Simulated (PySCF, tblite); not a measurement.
# C6H12O2: deprotonation, NMR shifts, part 3 of 4

tblite 0.8.0 and PySCF 2.14.0. Atoms count from 0.

## Step 19: Geometry optimisation with GFN2-xTB

This step treats C6H11O2−, `[CH2-]CCCOC(C)=O`.

Job settings and geometry (Å):

```
{"job": {"kind": "relax", "xc": "GFN2-xTB", "basis": "xTB"}, "charge": -1, "multiplicity": 1}
C      2.854900     1.377200     0.121400
C      1.507000     0.787600    -0.344900
C      1.273100    -0.603800     0.281500
C     -0.046700    -1.211400    -0.184000
O     -1.127400    -0.416600     0.307900
C     -2.369900    -0.801100    -0.053900
C     -3.395800     0.145400     0.484400
O     -2.570600    -1.775300    -0.697700
H      2.882300     1.493000     1.220700
H      3.682100     0.745600    -0.158200
H      1.491700     0.696500    -1.430500
H      0.679000     1.445100    -0.051500
H      2.058000    -1.285500     0.013900
H      1.278300    -0.537200     1.371500
H     -0.110800    -1.291200    -1.261100
H     -0.170400    -2.240500     0.265500
H     -4.389500    -0.173100     0.167400
H     -3.357400     0.137200     1.591000
H     -3.196000     1.170300     0.161000
```

Log:

```text
step      E/eV     max force
  0    -726.34258    4.057
  1    -726.42083    3.699
  2    -726.51890    0.614
  3    -726.52732    0.281
  4    -726.53287    0.314
  5    -726.53876    0.183
  6    -726.54015    0.096
  7    -726.54166    0.102
  8    -726.54276    0.129
  9    -726.54407    0.106
 10    -726.54511    0.065
 11    -726.54604    0.077
 12    -726.54693    0.071
 13    -726.54788    0.078
 14    -726.54870    0.067
 15    -726.54925    0.062
 16    -726.54956    0.042
 17    -726.54976    0.030
 18    -726.54989    0.026
 19    -726.55001    0.025
 20    -726.55014    0.030
 21    -726.55032    0.037
 22    -726.55050    0.033
 23    -726.55064    0.033
 24    -726.55074    0.031
 25    -726.55085    0.025
 26    -726.55103    0.037
 27    -726.55124    0.038
 28    -726.55143    0.027
 29    -726.55157    0.025
 30    -726.55168    0.028
 31    -726.55179    0.024
 32    -726.55186    0.019
 33    -726.55191    0.019
 34    -726.55197    0.019
 35    -726.55203    0.020
 36    -726.55209    0.018
 37    -726.55214    0.012
 38    -726.55217    0.013
 39    -726.55220    0.015
 40    -726.55224    0.018
 41    -726.55229    0.016
 42    -726.55233    0.019
 43    -726.55239    0.020
 44    -726.55247    0.023
 45    -726.55260    0.031
 46    -726.55273    0.030
 47    -726.55284    0.023
 48    -726.55292    0.022
 49    -726.55303    0.030
 50    -726.55318    0.033
 51    -726.55332    0.028
 52    -726.55341    0.026
 53    -726.55347    0.025
 54    -726.55354    0.025
 55    -726.55361    0.021
 56    -726.55367    0.015
 57    -726.55371    0.018
 58    -726.55375    0.017
 59    -726.55379    0.014
 60    -726.55384    0.013
 61    -726.55387    0.014
 62    -726.55390    0.017
 63    -726.55394    0.016
 64    -726.55399    0.015
 65    -726.55404    0.017
 66    -726.55411    0.018
 67    -726.55418    0.019
 68    -726.55424    0.016
 69    -726.55427    0.011
 70    -726.55430    0.009
```

Step by step: (not every step is listed)

| step | energy from step 0 (eV) | largest force (eV/Å) |
| --- | --- | --- |
| 0 | 0.0000 | 4.0569 |
| 1 | -0.0783 | 3.6986 |
| 2 | -0.1763 | 0.6142 |
| 3 | -0.1847 | 0.2813 |
| 4 | -0.1903 | 0.3140 |
| 5 | -0.1962 | 0.1831 |
| 6 | -0.1976 | 0.0955 |
| 7 | -0.1991 | 0.1021 |
| 8 | -0.2002 | 0.1289 |
| 13 | -0.2053 | 0.0784 |
| 18 | -0.2073 | 0.0258 |
| 23 | -0.2081 | 0.0334 |
| 28 | -0.2088 | 0.0275 |
| 33 | -0.2093 | 0.0188 |
| 38 | -0.2096 | 0.0127 |
| 43 | -0.2098 | 0.0202 |
| 48 | -0.2103 | 0.0220 |
| 53 | -0.2109 | 0.0247 |
| 58 | -0.2112 | 0.0175 |
| 63 | -0.2114 | 0.0158 |
| 65 | -0.2115 | 0.0167 |
| 66 | -0.2115 | 0.0185 |
| 67 | -0.2116 | 0.0193 |
| 68 | -0.2117 | 0.0158 |
| 69 | -0.2117 | 0.0108 |
| 70 | -0.2117 | 0.0085 |

Distances of close pairs at the start and the end, largest changes first:

| bond | before (Å) | after (Å) | change (Å) |
| --- | --- | --- | --- |
| C5–O7 | 1.185 | 1.232 | +0.048 |
| C0–C1 | 1.543 | 1.504 | -0.040 |
| C3–H15 | 1.130 | 1.102 | -0.028 |
| C0–H9 | 1.078 | 1.104 | +0.026 |
| C2–H12 | 1.073 | 1.095 | +0.021 |
| C6–H17 | 1.107 | 1.090 | -0.017 |
| C3–H14 | 1.082 | 1.099 | +0.017 |
| C5–C6 | 1.496 | 1.511 | +0.015 |

The end geometry stands in the next job.

## Step 20: Harmonic vibrations with GFN2-xTB

Job settings and geometry (Å):

```
{"job": {"kind": "ir", "xc": "GFN2-xTB", "basis": "xTB"}, "charge": -1, "multiplicity": 1}
C      2.938333     1.362574     0.072710
C      1.609352     0.786216    -0.330742
C      1.242069    -0.574309     0.323937
C     -0.071775    -1.169186    -0.168900
O     -1.163249    -0.415238     0.336198
C     -2.403961    -0.817043    -0.057327
C     -3.462591     0.092062     0.522160
O     -2.626105    -1.791132    -0.778927
H      2.975785     1.549355     1.158952
H      3.761750     0.674257    -0.185468
H      1.588357     0.637391    -1.420311
H      0.807084     1.491649    -0.081780
H      2.038927    -1.294503     0.111620
H      1.185010    -0.443092     1.407652
H     -0.112358    -1.165812    -1.266767
H     -0.186226    -2.214271     0.161991
H     -4.443834    -0.241528     0.195810
H     -3.411674     0.078122     1.611081
H     -3.292832     1.116843     0.192473
```

Log:

```text
mode    cm-1     km/mol
  1       9.3      9.08
  2      22.2      1.10
  3      60.0      9.37
  4      80.4      3.26
  5     141.7      7.51
  6     174.8      1.64
  7     243.7      1.47
  8     281.1      9.93
  9     294.1     11.11
 10     389.1      1.49
 11     460.8     13.29
 12     467.1     28.07
 13     601.7     11.73
 14     752.2     38.51
 15     818.8    691.55
 16     856.9    552.85
 17     868.0     23.07
 18     932.4     16.27
 19     972.0     14.56
 20     983.1     14.18
 21     999.8     16.08
 22    1019.0     42.74
 23    1076.7     71.35
 24    1084.5     29.08
 25    1151.6     44.92
 26    1156.2     12.17
 27    1218.4      6.84
 28    1248.8      9.70
 29    1284.1     12.04
 30    1296.8      6.74
 31    1329.7      1.55
 32    1335.7      0.16
 33    1361.9     11.55
 34    1462.5      2.28
 35    1473.0     29.85
 36    1476.2      1.16
 37    1487.7      2.15
 38    1501.5     12.02
 39    1516.2    156.54
 40    1669.5   1231.76
 41    2778.2    590.55
 42    2792.6    948.91
 43    2827.0     92.65
 44    2864.8    168.03
 45    2895.1     61.30
 46    2906.8     76.38
 47    2935.0    148.59
 48    2962.7     82.80
 49    2969.1     45.39
 50    2989.0     60.15
 51    3046.1     33.62
ZPE 403.893  H(298)-E 434.060  G(298)-E 309.163 kJ/mol  S 418.91 J/(mol K)
```

The strongest bands and the atoms that carry them (share of the mass-weighted mode):

| cm⁻¹ | km/mol | atoms |
| --- | --- | --- |
| 819 | 691.5 | H8 19 %, C0 12 %, O4 12 % |
| 857 | 552.9 | C1 18 %, H15 14 %, H9 12 % |
| 1516 | 156.5 | H9 43 %, H8 43 % |
| 1670 | 1231.8 | C5 65 %, O7 32 % |
| 2778 | 590.5 | H9 83 % |
| 2793 | 948.9 | H8 85 % |
| 2865 | 168.0 | H10 88 % |
| 2935 | 148.6 | H12 85 % |

## Step 21: Relaxing the molecule at PBE0-D3(BJ)/ma-def2-SVP

This step treats C6H11O2−, `[CH2-]CCCOC(C)=O`.

The job, as its differences from that of step 20:

```diff
@@ -1,2 +1,2 @@
-{"job": {"kind": "ir", "xc": "GFN2-xTB", "basis": "xTB"}, "charge": -1, "multiplicity": 1}
+{"job": {"xc": "PBE0", "basis": "ma-def2-SVP", "d3": "d3bj", "grid": 1, "kind": "geom"}, "charge": -1, "multiplicity": 1}
 C      2.938333     1.362574     0.072710
```

Log:

```text
step   0  E = -384.95496495  max force = 0.037110
step   1  E = -384.95845402  max force = 0.008389
step   2  E = -384.95907260  max force = 0.005185
step   3  E = -384.95910419  max force = 0.005738
step   4  E = -384.95933024  max force = 0.001476
step   5  E = -384.95935135  max force = 0.001099
step   6  E = -384.95937447  max force = 0.000708
step   7  E = -384.95939860  max force = 0.000587
step   8  E = -384.95940319  max force = 0.000364
optimisation converged
```

Wall time 2.2 min (1 thread of Intel Xeon Platinum 8488C, shared host); peak memory 1.1 GiB.

Relaxation path:

| step | energy from step 0 (eV) | largest force component (eV/Å) |
| --- | --- | --- |
| 0 | 0.0000 | 1.9083 |
| 1 | -0.0949 | 0.4314 |
| 2 | -0.1118 | 0.2666 |
| 3 | -0.1126 | 0.2951 |
| 4 | -0.1188 | 0.0759 |
| 5 | -0.1194 | 0.0565 |
| 6 | -0.1200 | 0.0364 |
| 7 | -0.1206 | 0.0302 |
| 8 | -0.1208 | 0.0187 |

Distances of close pairs at the start and the end, largest changes first:

| bond | before (Å) | after (Å) | change (Å) |
| --- | --- | --- | --- |
| O4–C5 | 1.362 | 1.320 | -0.042 |
| C3–O4 | 1.419 | 1.442 | +0.022 |
| C5–O7 | 1.232 | 1.211 | -0.021 |
| C1–H10 | 1.100 | 1.115 | +0.015 |
| C1–H11 | 1.097 | 1.110 | +0.013 |
| C2–C3 | 1.524 | 1.512 | -0.012 |
| C2–H13 | 1.093 | 1.105 | +0.012 |
| C2–H12 | 1.095 | 1.105 | +0.010 |

The next job starts from the end point, and lists it.

| at the end point | value |
| --- | --- |
| point group (found at 0.08 Å tolerance) | C1 |
| rotational constants (GHz, main isotopes) | 4.928, 0.855, 0.775 |

## Step 22: Single point (C₆H₁₁O₂−, [CH2-]CCCOC(C)=O, multiplicity 1): wB97X-D3(BJ)/ma-def2-TZVP

Geometry: PBE0-D3(BJ)/ma-def2-SVP.

Job settings and geometry (Å):

```
{"job": {"kind": "sp", "xc": "wB97X", "basis": "ma-def2-TZVP", "d3": "d3bj", "grid": 2}, "charge": -1, "multiplicity": 1}
C      2.879757     1.416283     0.017554
C      1.573043     0.752999    -0.324633
C      1.237803    -0.624687     0.305236
C     -0.058441    -1.252950    -0.154108
O     -1.164422    -0.471703     0.341355
C     -2.386213    -0.805671    -0.029330
C     -3.403431     0.146388     0.543279
O     -2.659548    -1.751764    -0.734931
H      2.939412     1.703593     1.087741
H      3.754209     0.784007    -0.245811
H      1.491898     0.599967    -1.426125
H      0.728083     1.427039    -0.072625
H      2.052784    -1.327447     0.054100
H      1.242928    -0.539590     1.406669
H     -0.125851    -1.270310    -1.255609
H     -0.195071    -2.288195     0.202314
H     -4.409779    -0.141631     0.217777
H     -3.345044     0.139029     1.641591
H     -3.176236     1.171146     0.215013
```

Log:

```text
coarse grid: 15512 points
cycle   1  E = -385.7298741854  dE =  1.254e+00  |g| = 1.048e+00  |ddm| = 3.288e+00
cycle   2  E = -384.8832869786  dE =  8.466e-01  |g| = 1.628e+00  |ddm| = 3.604e+03
cycle   3  E = -385.9047102664  dE = -1.021e+00  |g| = 4.848e-01  |ddm| = 3.603e+03
cycle   4  E = -385.9648895689  dE = -6.018e-02  |g| = 1.762e-01  |ddm| = 1.280e+00
cycle   5  E = -385.9782484855  dE = -1.336e-02  |g| = 4.352e-02  |ddm| = 1.670e+00
cycle   6  E = -385.9793187828  dE = -1.070e-03  |g| = 2.061e-02  |ddm| = 1.396e+00
cycle   7  E = -385.9794508131  dE = -1.320e-04  |g| = 8.220e-03  |ddm| = 5.650e-01
cycle   8  E = -385.9794812675  dE = -3.045e-05  |g| = 5.229e-03  |ddm| = 4.267e-01
cycle   9  E = -385.9794935125  dE = -1.224e-05  |g| = 2.649e-03  |ddm| = 2.582e-01
cycle  10  E = -385.9794980825  dE = -4.570e-06  |g| = 9.519e-04  |ddm| = 1.847e-01
final grid: 148760 points
cycle  11  E = -385.9668641460  dE = -6.912e-05  |g| = 6.346e-03  |ddm| = 1.275e-01
cycle  12  E = -385.9668644763  dE = -3.303e-07  |g| = 6.462e-03  |ddm| = 2.823e-02
cycle  13  E = -385.9668710771  dE = -6.601e-06  |g| = 5.023e-04  |ddm| = 9.700e-03
cycle  14  E = -385.9668711654  dE = -8.832e-08  |g| = 2.675e-04  |ddm| = 1.119e-02
cycle  15  E = -385.9668711962  dE = -3.084e-08  |g| = 8.690e-05  |ddm| = 7.343e-03
cycle  16  E = -385.9668712074  dE = -1.114e-08  |g| = 6.247e-05  |ddm| = 8.843e-03
cycle  17  E = -385.9668712128  dE = -5.469e-09  |g| = 2.524e-05  |ddm| = 8.035e-03
converged SCF energy = -385.9668712128
```

Wall time 44 s (1 thread of Intel Xeon Platinum 8488C, shared host); peak memory 1.5 GiB.

## Step 23: Single point (C₆H₁₁O₂ radical): wB97X-D3(BJ)/ma-def2-TZVP

Geometry: PBE0-D3(BJ)/ma-def2-SVP, that of another charge or spin state.

The job, as its differences from that of step 22:

```diff
@@ -1,2 +1,2 @@
-{"job": {"kind": "sp", "xc": "wB97X", "basis": "ma-def2-TZVP", "d3": "d3bj", "grid": 2}, "charge": -1, "multiplicity": 1}
+{"job": {"kind": "sp", "xc": "wB97X", "basis": "ma-def2-TZVP", "d3": "d3bj", "grid": 2}, "charge": 0, "multiplicity": 2}
 C      2.879757     1.416283     0.017554
```

Log:

```text
final grid: 148760 points
cycle   1  E = -385.9272496837  dE = -4.303e-02  |g| = 2.249e-01  |ddm| = 1.524e+00
cycle   2  E = -385.9409117716  dE = -1.366e-02  |g| = 1.504e-01  |ddm| = 3.813e-01
cycle   3  E = -385.9523284735  dE = -1.142e-02  |g| = 1.548e-02  |ddm| = 2.048e-01
cycle   4  E = -385.9524916707  dE = -1.632e-04  |g| = 9.809e-03  |ddm| = 3.620e-02
cycle   5  E = -385.9525679263  dE = -7.626e-05  |g| = 3.840e-03  |ddm| = 2.920e-02
cycle   6  E = -385.9525794221  dE = -1.150e-05  |g| = 1.132e-03  |ddm| = 1.074e-02
cycle   7  E = -385.9525812256  dE = -1.804e-06  |g| = 3.145e-04  |ddm| = 6.298e-03
cycle   8  E = -385.9525813456  dE = -1.200e-07  |g| = 1.328e-04  |ddm| = 1.224e-03
cycle   9  E = -385.9525813647  dE = -1.907e-08  |g| = 4.347e-05  |ddm| = 3.747e-04
cycle  10  E = -385.9525813668  dE = -2.165e-09  |g| = 2.332e-05  |ddm| = 1.854e-04
converged SCF energy = -385.9525813668
```

Run time: 62 s. Hardware: 1 thread of Intel Xeon Platinum 8488C, shared host; peak memory 1.8 GiB.

## Step 24: Single point (C6H11O2−, [CH2-]CCCOC(C)=O, multiplicity 1): wB97X-D3(BJ)/ma-def2-TZVP in 1,4-dioxane

Geometry: PBE0-D3(BJ)/ma-def2-SVP.

The job, as its differences from that of step 23:

```diff
@@ -1,2 +1,2 @@
-{"job": {"kind": "sp", "xc": "wB97X", "basis": "ma-def2-TZVP", "d3": "d3bj", "grid": 2}, "charge": 0, "multiplicity": 2}
+{"job": {"kind": "sp", "xc": "wB97X", "basis": "ma-def2-TZVP", "d3": "d3bj", "grid": 2, "solvent": "1,4-dioxane"}, "charge": -1, "multiplicity": 1}
 C      2.879757     1.416283     0.017554
```

Log:

```text
final grid: 148760 points
cycle   1  E = -386.0198710978  dE = -1.783e-03  |g| = 2.702e-02  |ddm| = 2.036e+00
cycle   2  E = -386.0200623093  dE = -1.912e-04  |g| = 2.302e-02  |ddm| = 5.375e-01
cycle   3  E = -386.0202010801  dE = -1.388e-04  |g| = 4.420e-03  |ddm| = 1.477e-01
cycle   4  E = -386.0202196081  dE = -1.853e-05  |g| = 3.066e-03  |ddm| = 2.096e-01
cycle   5  E = -386.0202239404  dE = -4.332e-06  |g| = 8.538e-04  |ddm| = 7.667e-02
cycle   6  E = -386.0202252705  dE = -1.330e-06  |g| = 4.309e-04  |ddm| = 5.640e-02
cycle   7  E = -386.0202256475  dE = -3.770e-07  |g| = 2.316e-04  |ddm| = 3.328e-02
cycle   8  E = -386.0202257360  dE = -8.845e-08  |g| = 7.442e-05  |ddm| = 2.040e-02
cycle   9  E = -386.0202257455  dE = -9.480e-09  |g| = 3.332e-05  |ddm| = 7.712e-03
converged SCF energy = -386.0202257455
```

It took 39 s on 1 thread of Intel Xeon Platinum 8488C, shared host; peak memory 1.8 GiB.

## Step 25: Deprotonation: wB97X-D3(BJ)/ma-def2-TZVP

This step combines the energies above: geometries from PBE0-D3(BJ)/ma-def2-SVP, zero-point and thermal terms from GFN2-xTB.

Job settings and geometry (Å):

```
{"job": {"kind": "ac", "geom": {"xc": "PBE0", "basis": "ma-def2-SVP", "d3": "d3bj", "grid": 1}, "level": {"xc": "wB97X", "basis": "ma-def2-TZVP", "d3": "d3bj", "solvents": ["1,4-dioxane"]}}, "charge": 0, "multiplicity": 1}
C      2.838706     1.383297     0.126678
C      1.517744     0.778906    -0.321859
C      1.255679    -0.596171     0.278278
C     -0.044195    -1.226010    -0.163407
O     -1.124176    -0.412745     0.296514
C     -2.358874    -0.799342    -0.045080
C     -3.396239     0.139610     0.495440
O     -2.582060    -1.784271    -0.702705
H      2.999934     2.377599    -0.316745
H      2.873274     1.499882     1.221912
H      3.691487     0.748315    -0.163539
H      1.498635     0.700443    -1.423593
H      0.687409     1.451763    -0.051373
H      2.069180    -1.287806    -0.002726
H      1.270928    -0.535324     1.380420
H     -0.103353    -1.308084    -1.261584
H     -0.164036    -2.242384     0.244495
H     -4.390654    -0.179273     0.164358
H     -3.353888     0.148579     1.594481
H     -3.193897     1.164471     0.152579
```

Output (the driver's rows laid out field by field):

```text
deprotonation site by site, wB97X-D3(BJ)/ma-def2-TZVP // PBE0-D3(BJ)/ma-def2-SVP

row 1
  formula                 C6H11O2
  charge                  -1
  multiplicity            1
  smiles                  C=C([O-])OCCCC
  kept                    yes
  pieces                  1
  point_group             C1
  atom                    6
  element                 C
  electronic              1602.56
  enthalpy                1570.19
  free_energy             1543.77
  solution                1,4-dioxane 1422.98
  share_gas               1.0
  share_solution          1,4-dioxane 1.0

row 2
  formula                 C6H11O2
  charge                  -1
  multiplicity            1
  smiles                  CCC[CH-]OC(C)=O
  kept                    yes
  pieces                  1
  point_group             C1
  atom                    3
  element                 C
  electronic              1728.05
  enthalpy                1693.05
  free_energy             1662.69
  solution                1,4-dioxane 1544.28
  vertical_detachment_ev  0.92
  share_gas               1.466e-21
  share_solution          1,4-dioxane 5.613e-22

row 3
  formula                 C6H11O2
  charge                  -1
  multiplicity            1
  smiles                  C[CH-]CCOC(C)=O
  kept                    yes
  pieces                  1
  point_group             C1
  atom                    1
  element                 C
  electronic              1766.34
  enthalpy                1724.97
  free_energy             1693.95
  solution                1,4-dioxane 1576.38
  vertical_detachment_ev  0.455
  share_gas               4.893e-27
  share_solution          1,4-dioxane 1.335e-27

row 4
  formula                 C6H11O2
  charge                  -1
  multiplicity            1
  smiles                  [CH2-]CCCOC(C)=O
  kept                    yes
  pieces                  1
  point_group             C1
  atom                    0
  element                 C
  electronic              1775.92
  enthalpy                1736.47
  free_energy             1703.06
  solution                1,4-dioxane 1573.49
  vertical_detachment_ev  0.389
  share_gas               1.241e-28
  share_solution          1,4-dioxane 4.283e-27
```

Run time: 22 min. Hardware: 1 thread of Intel Xeon Platinum 8488C, shared host; peak memory 1.8 GiB.

Some single points behind these values are not shown above.

Energy needed to remove a proton (kJ/mol, gas phase, 298 K for the thermal columns):

| site | product | electronic | enthalpy | free energy |
| --- | --- | --- | --- | --- |
| C6 | C=C([O-])OCCCC | 1602.6 | 1570.2 | 1543.8 |
| C3 | CCC[CH-]OC(C)=O | 1728.0 | 1693.0 | 1662.7 |
| C1 | C[CH-]CCOC(C)=O | 1766.3 | 1725.0 | 1694.0 |
| C0 | [CH2-]CCCOC(C)=O | 1775.9 | 1736.5 | 1703.1 |

Free energies in a continuum (kJ/mol, same sign; the bare proton is left unsolvated, so these are no solution acidities or basicities): 1,4-dioxane: C6 1423.0, C3 1544.3, C1 1576.4, C0 1573.5.

[end of part 3 of 4]
